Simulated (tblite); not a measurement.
# C30H14 ((6,1) carbon nanotube piece): the cost of one run

Computed with tblite 0.8.0 and PySCF 2.14.0 and routines of our own; the level stands in each step. Atoms count from 0.

## 1. The system as given

44 atoms, charge 0, multiplicity 1; geometry from: force field, distance geometry or constructed start.

## 2. Relaxing the molecule with GFN2-xTB

Job settings and geometry (Å):

```
{"job": {"kind": "relax", "xc": "GFN2-xTB", "basis": "xTB"}, "charge": 0, "multiplicity": 1}
C      2.572600     0.793400    -0.380600
C      1.808900     1.853900    -0.927200
C      2.087100     1.588900     1.895800
C      0.998300     2.312000     1.347200
C      0.818400     2.360400    -0.050700
C     -0.482400     2.361100    -0.598100
C     -0.110500     2.431400     2.216300
C     -1.320000     1.968600     1.679700
C     -0.655900     2.305500    -2.003500
C     -1.744300     1.590400    -2.542800
C     -1.473900     1.850100     0.268600
C     -2.229800     0.793200    -0.270700
C     -2.071700     1.135200     2.549400
C     -2.394500    -0.122400     2.000400
C     -2.290000     0.622900    -1.678000
C     -2.337200    -0.679300    -2.213300
C     -2.389400    -0.307200     0.596400
C     -1.971700    -1.541500     0.053100
C     -1.862100    -1.688800    -1.350900
C     -0.830900    -2.483300    -1.892100
C     -1.169300    -2.309000     0.921800
C      0.075500    -2.685400     0.378800
C      0.267300    -2.682300    -1.022000
C      1.503200    -2.317100    -1.571500
C      1.174600    -2.481600     1.246100
C      2.195700    -1.691500     0.706300
C      2.311600    -1.535800    -0.704500
C      2.729600    -0.308500    -1.244000
C      2.676200    -0.679500     1.568000
C      2.629300     0.618200     1.032000
H      1.982200     2.243500    -1.924900
H      2.465300     1.773100     2.898500
H     -0.034300     2.848300     3.221200
H      0.043400     2.819000    -2.659200
H     -2.125600     1.773600    -3.551200
H     -2.363200     1.443000     3.545000
H     -2.656700    -0.949600     2.658800
H     -2.705500    -0.885600    -3.225700
H     -0.879200    -2.911000    -2.898400
H     -1.488700    -2.593400     1.925000
H      1.824200    -2.599100    -2.569700
H      1.226600    -2.912700     2.252400
H      3.150500    -0.215700    -2.252300
H      3.049400    -0.888600     2.571700
```

Run with:

```sh
$ OMP_NUM_THREADS=2 python large_run.py task.json out
```

The driver reads the jobs from task.json and runs them one after another.

Q: Estimate the wall time and peak memory of this first job on 2 threads of AMD EPYC 7R32, shared host.

About 3 s, with a peak of 0.16 GiB.
